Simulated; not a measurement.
# SnW: what a guessed cell relaxes into, part 2 of 3

The task: take a trial cell of SnW to zero force and stress.

DFT PBE, scalar-relativistic, plane waves, PAW. Earlier steps stand in the parts before.

## Step 4: Another rough relaxation

The end of the coarse run is made exact in the group found at a tolerance of 0.06 Å and reduced to its primitive cell.

File input.yaml:

```yaml
crystal:
  lattice:
    - [3.3864082897, 0.0, 0.0]
    - [0.0, 3.3864082897, 0.0]
    - [0.0, 0.0, 3.2281950049]
  atoms:
    - { symbol: Sn, position: [0.5, 0.5, 0.5] }
    - { symbol: W, position: [0.0, 0.0, 0.0] }
basis:
  ecutwfc: 420
kpoints:
  mp_grid: { grid: [6, 6, 6] }
hamiltonian:
  xc: pbe
scf:
  occupations: { method: gaussian, width: 0.1 }
  lower_state_search: "off"
output:
  forces: true
  stress: true
  eigenvalues: true
relax:
  adjacent_minimum: "off"
  f_tol: 0.04
  max_steps: 70
  cell: { stress_tol: 0.4 }
```

Run with:

```console
> dft run input.yaml --threads 1 --pin off --max-ram 2560MiB --backend cpu --events-out ev --progress --plain --runs-dir out
```

The program printed:

```text
Warning: RAYON_NUM_THREADS=1 ignored (pool sized by the plan → 1); use --threads N
Engine: dft, aarch64-unknown-linux-gnu
Pseudopotentials: kind: paw
Pseudopotential: Sn, paw, valence charge 14, recommended cutoff 420 eV (normal), Sn.paw
Pseudopotential: W, paw, valence charge 14, recommended cutoff 420 eV (normal), W.paw
Functional definition: PBE
  parameter kappa = 0.804
  parameter beta = 0.06672455060314922
  exchange = pbe_x(kappa = kappa, mu = beta*pi^2/3)
  correlation = pbe_c(beta = beta)
Crystal: 2 atoms, lattice volume = 37.020 Å³
Basis set: ecut = 420 eV, 727 PW (Γ), exchange–correlation on 48×48×48 points (8 copies of the dense FFT grid, shifted against one another)
Bands: 18, of which v1, the nominal top of the filled ones, is band 14 counted from 1 (13 counted from 0)
Symmetry: 16 space group operations
Space group: P4/mmm (ITA 123), of the structure as read, at distance tolerance 3.3e-5 Å
k-points: 40 of 216
Non-local potential: Sn, projectors of the file, l = 0: 2, l = 1: 2, l = 2: 2, l = 3: 2
Non-local potential: W, projectors of the file, l = 0: 3, l = 1: 2, l = 2: 2, l = 3: 1
PAW form: soft (Blöchl's): semilocal exchange-correlation on the pseudo side does not see the compensation charge
PAW one-centre angular grid: Sn, 590 points (default); XC on 64 Gauss nodes
PAW one-centre angular grid: W, 590 points (default); XC on 64 Gauss nodes
Initial density: superposition of atomic densities (neutral atoms: chi_scale 0, normalization atom), corrected by the library's trained network
Initial wavefunctions: pseudopotential atomic-orbital guess
Functional: x = pbe(κ = 0.804, μ = 0.2195149727645171), c = pbe(β = 0.06672455060314922)
SCF iter   1: F=—  HF=-16407.381775 eV  |F-HF|=—  |Δ(HF+E_count)|=         —  Δρ=8.05e-3  dr2=4.41e-2  ethr=1.77e-3  ⟨swp⟩=5.6  Hψ=3712  notcnv=0
preconditioner: auto → none  [metal: Δε(μ)=0.029 eV  Ē_g=15.544 eV  σ=0.100 eV  W_gap=0.16  n_scr=6 (ndim 8)  ℏωp=27.3 eV  f_vac=0.000  D(μ)=4.43/eV (n_scr^D=72)  sad-step TF]
SCF iter   2: F=—  HF=-16407.377430 eV  |F-HF|=—  |Δ(HF+E_count)|=   4.35e-3  Δρ=5.72e-3  dr2=2.40e-2  ethr=1.58e-4  ⟨swp⟩=1.1  Hψ=1046  notcnv=0
SCF iter   3: F=—  HF=-16407.371873 eV  |F-HF|=—  |Δ(HF+E_count)|=   5.56e-3  Δρ=1.15e-3  dr2=7.36e-4  ethr=8.55e-5  ⟨swp⟩=2.0  Hψ=855  notcnv=0
SCF iter   4: F=—  HF=-16407.371768 eV  |F-HF|=—  |Δ(HF+E_count)|=   1.05e-4  Δρ=7.40e-4  dr2=2.95e-4  ethr=2.63e-6  ⟨swp⟩=2.9  Hψ=1251  notcnv=0
SCF iter   5: F=—  HF=-16407.371696 eV  |F-HF|=—  |Δ(HF+E_count)|=   7.19e-5  Δρ=1.08e-4  dr2=1.57e-6  ethr=1.05e-6  ⟨swp⟩=2.2  Hψ=919  notcnv=0
SCF iter   6: F=—  HF=-16407.371694 eV  |F-HF|=—  |Δ(HF+E_count)|=   2.47e-6  Δρ=3.15e-5  dr2=9.57e-8  ethr=3.57e-10  ⟨swp⟩=5.1  Hψ=3678  notcnv=0
SCF iter   7: F=-16407.371694 eV  HF=-16407.371694 eV  |F-HF|=3.65e-9  |Δ(HF+E_count)|=   1.31e-7  Δρ=4.72e-6  dr2=2.80e-9  ethr=3.42e-10  ⟨swp⟩=2.8  Hψ=2434  notcnv=0
SCF 1 converged in 7 iterations: F = -16407.371694 eV  dr2 = 2.80e-9
relax step   1: F+E_penalty+E_count = -16407.37169366 eV  Δ(F+E_penalty+E_count) = +0.000e0 eV  max|allowed force component| = 4.142e-30 eV/Å  Δτ_max = 0.0000 Å  P = +1.123 GPa  Ω = 37.020 Å³  (7 SCF iters, dr2 threshold 1.00e-7 eV, accepted)
Crystal: 2 atoms, lattice volume = 37.923 Å³
Basis set: ecut = 420 eV, 743 PW (Γ), exchange–correlation on 48×48×48 points (8 copies of the dense FFT grid, shifted against one another)
Initial density: handed on by an earlier stage of this run
Initial wavefunctions: those handed on with the density
iter 1 solved again at ethr=3.09e-6 eV; its pass at ethr=3.10e-3 eV (dr2=8.65e-4 eV) is discarded
SCF iter   1: F=—  HF=-16407.367833 eV  |F-HF|=—  |Δ(HF+E_count)|=         —  Δρ=1.44e-3  dr2=8.55e-4  ethr=3.09e-6  ⟨swp⟩=1.6  Hψ=4618  notcnv=0
preconditioner: auto → none  [metal: Δε(μ)=0.006 eV  Ē_g=15.307 eV  σ=0.100 eV  W_gap=0.03  n_scr=6 (ndim 8)  ℏωp=27.0 eV  f_vac=0.000  D(μ)=4.85/eV (n_scr^D=80)]
SCF iter   2: F=—  HF=-16407.367702 eV  |F-HF|=—  |Δ(HF+E_count)|=   1.31e-4  Δρ=7.55e-4  dr2=1.48e-4  ethr=3.05e-6  ⟨swp⟩=2.0  Hψ=826  notcnv=0
SCF iter   3: F=—  HF=-16407.367682 eV  |F-HF|=—  |Δ(HF+E_count)|=   2.08e-5  Δρ=3.10e-4  dr2=2.85e-5  ethr=5.29e-7  ⟨swp⟩=2.1  Hψ=862  notcnv=0
SCF iter   4: F=—  HF=-16407.367680 eV  |F-HF|=—  |Δ(HF+E_count)|=   2.10e-6  Δρ=4.10e-5  dr2=3.59e-7  ethr=1.02e-7  ⟨swp⟩=2.1  Hψ=835  notcnv=0
iter 5 did not close the SCF: its close was put off for the readings that it lacked (scf_convergence_deferred on its scf_iter line)
SCF iter   5: F=-16407.367680 eV  HF=-16407.367680 eV  |F-HF|=8.57e-9  |Δ(HF+E_count)|=   9.60e-8  Δρ=7.68e-6  dr2=1.86e-8  ethr=1.28e-9  ⟨swp⟩=2.1  Hψ=925  notcnv=0
SCF iter   6: F=-16407.367680 eV  HF=-16407.367680 eV  |F-HF|=5.82e-11  |Δ(HF+E_count)|=  5.38e-10  Δρ=7.95e-7  dr2=8.67e-11  ethr=6.63e-11  ⟨swp⟩=2.4  Hψ=2535  notcnv=0
SCF 2 converged in 6 iterations: F = -16407.367680 eV  dr2 = 8.67e-11
relax step   2: F+E_penalty+E_count = -16407.36767966 eV  Δ(F+E_penalty+E_count) = +4.014e-3 eV  max|allowed force component| = 1.160e-28 eV/Å  Δτ_max = 0.0000 Å  P = -2.879 GPa  Ω = 37.923 Å³  energy of the carried Pulay correction = -5.190e-4 eV  (6 SCF iters, dr2 threshold 2.00e-7 eV, rejected (line search))
Crystal: 2 atoms, lattice volume = 37.266 Å³
Basis set: ecut = 420 eV, 739 PW (Γ), exchange–correlation on 48×48×48 points (8 copies of the dense FFT grid, shifted against one another)
iter 1 solved again at ethr=4.61e-7 eV; its pass at ethr=3.10e-3 eV (dr2=1.29e-4 eV) is discarded
SCF iter   1: F=—  HF=-16407.373718 eV  |F-HF|=—  |Δ(HF+E_count)|=         —  Δρ=6.75e-4  dr2=2.24e-4  ethr=4.61e-7  ⟨swp⟩=3.0  Hψ=4646  notcnv=0
eigensolver tolerance schedule calibrated: the retry pair's looser diagonalisation under-reported the residual by θ = 0.42 (0.11/decade); ethr = c·dr2/N_el runs at the constant in force after the calibration composes with the one it found (an armed cap, an earlier calibration), c = 8.1e-2
preconditioner: auto → none  [metal: Δε(μ)=0.013 eV  Ē_g=15.388 eV  σ=0.100 eV  W_gap=0.07  n_scr=6 (ndim 8)  ℏωp=27.2 eV  f_vac=0.000  D(μ)=4.80/eV (n_scr^D=80)]
SCF iter   2: F=—  HF=-16407.373677 eV  |F-HF|=—  |Δ(HF+E_count)|=   4.04e-5  Δρ=3.30e-4  dr2=3.16e-5  ethr=4.61e-7  ⟨swp⟩=2.0  Hψ=903  notcnv=0
SCF iter   3: F=—  HF=-16407.373669 eV  |F-HF|=—  |Δ(HF+E_count)|=   8.64e-6  Δρ=1.34e-4  dr2=8.62e-6  ethr=9.19e-8  ⟨swp⟩=2.0  Hψ=899  notcnv=0
SCF iter   4: F=—  HF=-16407.373664 eV  |F-HF|=—  |Δ(HF+E_count)|=   4.73e-6  Δρ=2.65e-5  dr2=1.34e-7  ethr=2.51e-8  ⟨swp⟩=2.0  Hψ=878  notcnv=0
SCF iter   5: F=—  HF=-16407.373665 eV  |F-HF|=—  |Δ(HF+E_count)|=   7.43e-7  Δρ=5.97e-6  dr2=9.08e-9  ethr=3.90e-10  ⟨swp⟩=2.2  Hψ=942  notcnv=0
SCF iter   6: F=-16407.373665 eV  HF=-16407.373665 eV  |F-HF|=3.64e-12  |Δ(HF+E_count)|=   2.59e-9  Δρ=3.73e-7  dr2=1.87e-11  ethr=3.72e-12  ⟨swp⟩=5.2  Hψ=2494  notcnv=0
SCF 3 converged in 6 iterations: F = -16407.373665 eV  dr2 = 1.87e-11
relax step   3: F+E_penalty+E_count = -16407.37366470 eV  Δ(F+E_penalty+E_count) = -1.971e-3 eV  max|allowed force component| = 2.958e-30 eV/Å  Δτ_max = 0.0000 Å  P = -0.048 GPa  Ω = 37.266 Å³  energy of the carried Pulay correction = -1.487e-4 eV  (6 SCF iters, accepted)
Crystal: 2 atoms, lattice volume = 37.291 Å³
iter 1 solved again at ethr=1.01e-6 eV; its pass at ethr=3.10e-3 eV (dr2=2.83e-4 eV) is discarded
SCF iter   1: F=—  HF=-16407.374753 eV  |F-HF|=—  |Δ(HF+E_count)|=         —  Δρ=9.96e-4  dr2=3.21e-4  ethr=1.01e-6  ⟨swp⟩=3.1  Hψ=4331  notcnv=0
preconditioner: auto → none  [metal: Δε(μ)=0.008 eV  Ē_g=15.388 eV  σ=0.100 eV  W_gap=0.05  n_scr=6 (ndim 8)  ℏωp=27.2 eV  f_vac=0.000  D(μ)=4.77/eV (n_scr^D=80)]
SCF iter   2: F=—  HF=-16407.374708 eV  |F-HF|=—  |Δ(HF+E_count)|=   4.45e-5  Δρ=5.32e-4  dr2=6.39e-5  ethr=1.01e-6  ⟨swp⟩=2.0  Hψ=862  notcnv=0
SCF iter   3: F=—  HF=-16407.374695 eV  |F-HF|=—  |Δ(HF+E_count)|=   1.31e-5  Δρ=2.31e-4  dr2=1.16e-5  ethr=2.28e-7  ⟨swp⟩=1.9  Hψ=960  notcnv=0
SCF iter   4: F=—  HF=-16407.374690 eV  |F-HF|=—  |Δ(HF+E_count)|=   5.65e-6  Δρ=5.87e-5  dr2=6.73e-7  ethr=4.14e-8  ⟨swp⟩=1.0  Hψ=721  notcnv=0
SCF iter   5: F=—  HF=-16407.374692 eV  |F-HF|=—  |Δ(HF+E_count)|=   2.17e-6  Δρ=7.85e-6  dr2=1.38e-8  ethr=2.40e-9  ⟨swp⟩=1.1  Hψ=723  notcnv=0
SCF iter   6: F=-16407.374692 eV  HF=-16407.374692 eV  |F-HF|=7.28e-12  |Δ(HF+E_count)|=  7.86e-10  Δρ=7.84e-7  dr2=1.24e-10  ethr=4.57e-12  ⟨swp⟩=5.3  Hψ=2615  notcnv=0
SCF 4 converged in 6 iterations: F = -16407.374692 eV  dr2 = 1.24e-10
relax step   4: F+E_penalty+E_count = -16407.37469187 eV  Δ(F+E_penalty+E_count) = -1.027e-3 eV  max|allowed force component| = 4.497e-29 eV/Å  Δτ_max = 0.0000 Å  P = -0.207 GPa  Ω = 37.291 Å³  energy of the carried Pulay correction = -1.753e-4 eV  (6 SCF iters, accepted)
Crystal: 2 atoms, lattice volume = 37.235 Å³
iter 1 solved again at ethr=4.73e-6 eV; its pass at ethr=3.10e-3 eV (dr2=1.32e-3 eV) is discarded
SCF iter   1: F=—  HF=-16407.375579 eV  |F-HF|=—  |Δ(HF+E_count)|=         —  Δρ=2.11e-3  dr2=1.35e-3  ethr=4.73e-6  ⟨swp⟩=1.4  Hψ=4559  notcnv=0
preconditioner: auto → none  [metal: Δε(μ)=0.053 eV  Ē_g=15.400 eV  σ=0.100 eV  W_gap=0.29  n_scr=6 (ndim 8)  ℏωp=27.2 eV  f_vac=0.000  D(μ)=4.64/eV (n_scr^D=80)]
SCF iter   2: F=—  HF=-16407.375387 eV  |F-HF|=—  |Δ(HF+E_count)|=   1.92e-4  Δρ=1.10e-3  dr2=2.56e-4  ethr=4.73e-6  ⟨swp⟩=1.9  Hψ=817  notcnv=0
SCF iter   3: F=—  HF=-16407.375358 eV  |F-HF|=—  |Δ(HF+E_count)|=   2.98e-5  Δρ=4.58e-4  dr2=4.89e-5  ethr=9.16e-7  ⟨swp⟩=1.6  Hψ=825  notcnv=0
SCF iter   4: F=—  HF=-16407.375350 eV  |F-HF|=—  |Δ(HF+E_count)|=   7.85e-6  Δρ=3.83e-5  dr2=2.13e-7  ethr=1.75e-7  ⟨swp⟩=1.3  Hψ=739  notcnv=0
SCF iter   5: F=—  HF=-16407.375348 eV  |F-HF|=—  |Δ(HF+E_count)|=   1.24e-6  Δρ=4.15e-6  dr2=5.42e-9  ethr=7.60e-10  ⟨swp⟩=2.1  Hψ=1149  notcnv=0
SCF iter   6: F=-16407.375348 eV  HF=-16407.375348 eV  |F-HF|=2.91e-11  |Δ(HF+E_count)|=   1.00e-9  Δρ=1.23e-6  dr2=2.57e-10  ethr=4.57e-12  ⟨swp⟩=5.1  Hψ=2611  notcnv=0
SCF 5 converged in 6 iterations: F = -16407.375348 eV  dr2 = 2.57e-10
relax step   5: F+E_penalty+E_count = -16407.37534848 eV  Δ(F+E_penalty+E_count) = -6.566e-4 eV  max|allowed force component| = 8.835e-29 eV/Å  Δτ_max = 0.0000 Å  P = +0.002 GPa  Ω = 37.235 Å³  energy of the carried Pulay correction = -1.701e-4 eV  (6 SCF iters, accepted)
Initial wavefunctions: pseudopotential atomic-orbital guess (no wavefunctions were taken with the density)
iter 1 solved again at ethr=2.22e-9 eV; its pass at ethr=3.10e-3 eV (dr2=6.22e-7 eV) is discarded
SCF iter   1: F=—  HF=-16407.375579 eV  |F-HF|=—  |Δ(HF+E_count)|=         —  Δρ=1.03e-4  dr2=2.53e-7  ethr=2.22e-9  ⟨swp⟩=3.9  Hψ=6036  notcnv=0
preconditioner: auto → none  [metal: Δε(μ)=0.059 eV  Ē_g=15.402 eV  σ=0.100 eV  W_gap=0.32  n_scr=6 (ndim 8)  ℏωp=27.2 eV  f_vac=0.000  D(μ)=4.64/eV (n_scr^D=80)]
SCF iter   2: F=—  HF=-16407.375581 eV  |F-HF|=—  |Δ(HF+E_count)|=   2.37e-6  Δρ=5.12e-5  dr2=5.76e-8  ethr=9.04e-10  ⟨swp⟩=1.2  Hψ=784  notcnv=0
iter 3 did not close the SCF: its close was put off for the readings that it lacked (scf_convergence_deferred on its scf_iter line)
SCF iter   3: F=-16407.375583 eV  HF=-16407.375583 eV  |F-HF|=3.27e-9  |Δ(HF+E_count)|=   1.50e-6  Δρ=2.97e-6  dr2=1.01e-9  ethr=2.06e-10  ⟨swp⟩=2.2  Hψ=997  notcnv=0
iter 4 did not close the SCF: its close was put off for the readings that it lacked (scf_convergence_deferred on its scf_iter line)
SCF iter   4: F=-16407.375583 eV  HF=-16407.375583 eV  |F-HF|=9.82e-11  |Δ(HF+E_count)|=   3.68e-9  Δρ=9.32e-7  dr2=2.82e-10  ethr=3.61e-12  ⟨swp⟩=2.0  Hψ=1162  notcnv=0
iter 5 did not close the SCF: its close was put off for the readings that it lacked (scf_convergence_deferred on its scf_iter line)
SCF iter   5: F=-16407.375583 eV  HF=-16407.375583 eV  |F-HF|=0.00e0  |Δ(HF+E_count)|=  3.64e-11  Δρ=2.29e-7  dr2=8.84e-12  ethr=1.01e-12  ⟨swp⟩=2.0  Hψ=866  notcnv=0
SCF iter   6: F=-16407.375583 eV  HF=-16407.375583 eV  |F-HF|=1.09e-11  |Δ(HF+E_count)|=  3.64e-12  Δρ=6.73e-8  dr2=5.50e-13  ethr=1.00e-12  ⟨swp⟩=2.1  Hψ=1849  notcnv=0
SCF 6 converged in 6 iterations: F = -16407.375583 eV  dr2 = 5.50e-13
relax step   6: F+E_penalty+E_count = -16407.37558252 eV  Δ(F+E_penalty+E_count) = -2.340e-4 eV  max|allowed force component| = 5.443e-29 eV/Å  Δτ_max = 0.0000 Å  P = +0.000 GPa  Ω = 37.235 Å³  stress off target by 1.01e-2 GPa  SCF on the basis re-selected at this cell (its energy is not comparable with the rows above)  (6 SCF iters)
basis re-selected at this cell: Δ(F+E_penalty+E_count) = -2.340e-4 eV, ΔP = -0.001 GPa vs the last step (what re-selecting the basis moved, of the pressure what is left beyond the Pulay correction that the steps carried, after the strain that the cell walked since its last selection, with what the two solves' SCF thresholds leave and, on support functions, any second-order correction that the steps lacked; it is no measure of the basis error at this ecutwfc). This SCF's stress stands 1.01e-2 GPa from its target on what of the cell is left free (relax.cell.stress_tol is 4.00e-1 GPa) and its largest allowed force component is 5.44e-29 eV/Å (relax.f_tol is 4.00e-2 eV/Å): within both
SCF converged after 6 iterations
Free energy (F): -16407.375583 eV
Harris-Foulkes:  -16407.375583 eV  (|F-HF|=1.09e-11)
Internal energy: -16407.352372 eV  (E = F + TS)
E sigma→0 (E₀):  -16407.363977 eV
Entropy (-TS):   -0.023211 eV (-11.605 meV/atom)
Fermi energy:    17.835121 eV
--- Per-component energies (eV) ---
  E_band       = -125.571852
  E_kinetic    = 638.678499
  E_local      = -1265.033533  (includes V_loc(G=0)·N_el)
  E_nonlocal   = -28.952944
  E_hartree    = 675.214806
  E_xc         = -648.520719
  E_vxc        = -334.075785  (∫ρ·V_xc dr)
  E_paw        = -12702.880607  (= ΣΔE_a)
  E_vpaw       = -486.617611  (= ΣTr[D̂ρ^β])
  E_aug_tail   = -0.000075  (compensation charges beyond the density's cutoff)
  E_ewald      = -3075.857798
  E_smearing   = -0.023211  (= −TS)
  E_closure    = 0.000000  (closes the sum)
  Σ components = -16407.375583   (vs F -16407.375583, Δ=0.00e0)
--- Forces (eV/Å), atoms counted from 1 ---
  atom   1  Sn     0.00000000     0.00000000     0.00000000
  atom   2  W     -0.00000000    -0.00000000     0.00000000
  max |Σ_I F_I| component: 9.31e-29 eV/Å
--- Stress (GPa, compression-positive) ---
       -0.004605       0.000000       0.000000
        0.000000      -0.004605       0.000000
        0.000000       0.000000       0.010065
  P = ⅓ Tr σ = 0.0003 GPa (0.003 kbar)
--- Band table (eV; the first three rows and the last of 40) ---
  k-point 0: bands = ["-56.1060", "-20.3032", "-20.3032", "-20.3022", "-3.4026", "-3.4016", "-3.2468", "-3.2467", "-3.2467", "6.1163", "15.2263", "15.2266", "18.9836", "18.9892", "18.9892", "20.2470", "20.2470", "20.2688"]
  k-point 1: bands = ["-56.1050", "-20.3361", "-20.3008", "-20.3008", "-3.3972", "-3.3585", "-3.2561", "-3.2561", "-3.2439", "6.5724", "14.8261", "15.3181", "17.7644", "17.7644", "18.9830", "19.0306", "21.9011", "21.9011"]
  k-point 2: bands = ["-56.1029", "-20.4031", "-20.2960", "-20.2960", "-3.3883", "-3.2748", "-3.2748", "-3.2698", "-3.2381", "7.8795", "12.7359", "15.5170", "16.6584", "16.6584", "18.9817", "19.3902", "24.3727", "24.3727"]
  k-point 39: bands = ["-56.0941", "-20.4076", "-20.4072", "-20.4072", "-3.3363", "-3.3363", "-3.3358", "-3.1223", "-3.1221", "12.8957", "12.8965", "12.8965", "14.1920", "20.5015", "20.5087", "20.8237", "20.8237", "20.8262"]
--- Relaxed structure (5 steps of the walk, 4 accepted, 1 SCFs on fresh bases) ---
  F+E_penalty+E_count = -16407.37558252 eV   max|allowed force component| = 5.443e-29 eV/Å   (the final SCF, on the basis selected at the relaxed cell)
  cell:  # Å, volume = 37.2353 Å³
    - [3.340247286844942, -8.316793814527396e-34, 0.0]
    - [-8.316793814527396e-34, 3.340247286844942, 0.0]
    - [0.0, 0.0, 3.3373160876506267]
  atoms:
    - { symbol: Sn, position: [0.49999999999999994, 0.49999999999999994, 0.49999999999999994] }
    - { symbol: W, position: [-1.0552486648963196e-36, -1.2496365768509047e-37, 0.0] }
```

Run time: 9.6 s. Hardware: 1 thread of Arm Neoverse V2, shared host; peak memory 0.32 GiB.

The steps of the relaxation:

| step | E - E(step 1) (eV/cell) | largest force component (eV/Å) | pressure (GPa) | volume (Å³) |
| --- | --- | --- | --- | --- |
| 1 | 0.0000 | 0.0000 | 1.12 | 37.02 |
| 2 | 0.0040 | 0.0000 | -2.88 | 37.92 |
| 3 | -0.0020 | 0.0000 | -0.05 | 37.27 |
| 4 | -0.0030 | 0.0000 | -0.21 | 37.29 |
| 5 | -0.0037 | 0.0000 | 0.00 | 37.24 |
| 6 | -0.0039 | 0.0000 | 0.00 | 37.24 |

Step 1 is the start. Step 6 repeats the geometry before it on a plane-wave basis chosen anew for that cell, so its energy need not be comparable with the rows above. Step 2 was tried and not accepted.

|  | before | after | change |
| --- | --- | --- | --- |
| a (Å) | 3.386 | 3.340 | -1.4 % |
| b (Å) | 3.386 | 3.340 | -1.4 % |
| c (Å) | 3.228 | 3.337 | +3.4 % |
| volume (Å³/atom) | 18.51 | 18.62 | +0.6 % |
| shortest distance (Å) | 2.888 | 2.892 | +0.1 % |
| space group (0.01 Å) | P4/mmm | Pm-3m | changed |

Forces and stress were held to the start's 16 operations: a distortion of lower symmetry was not tested.

(Continued in part 3 of 3.)
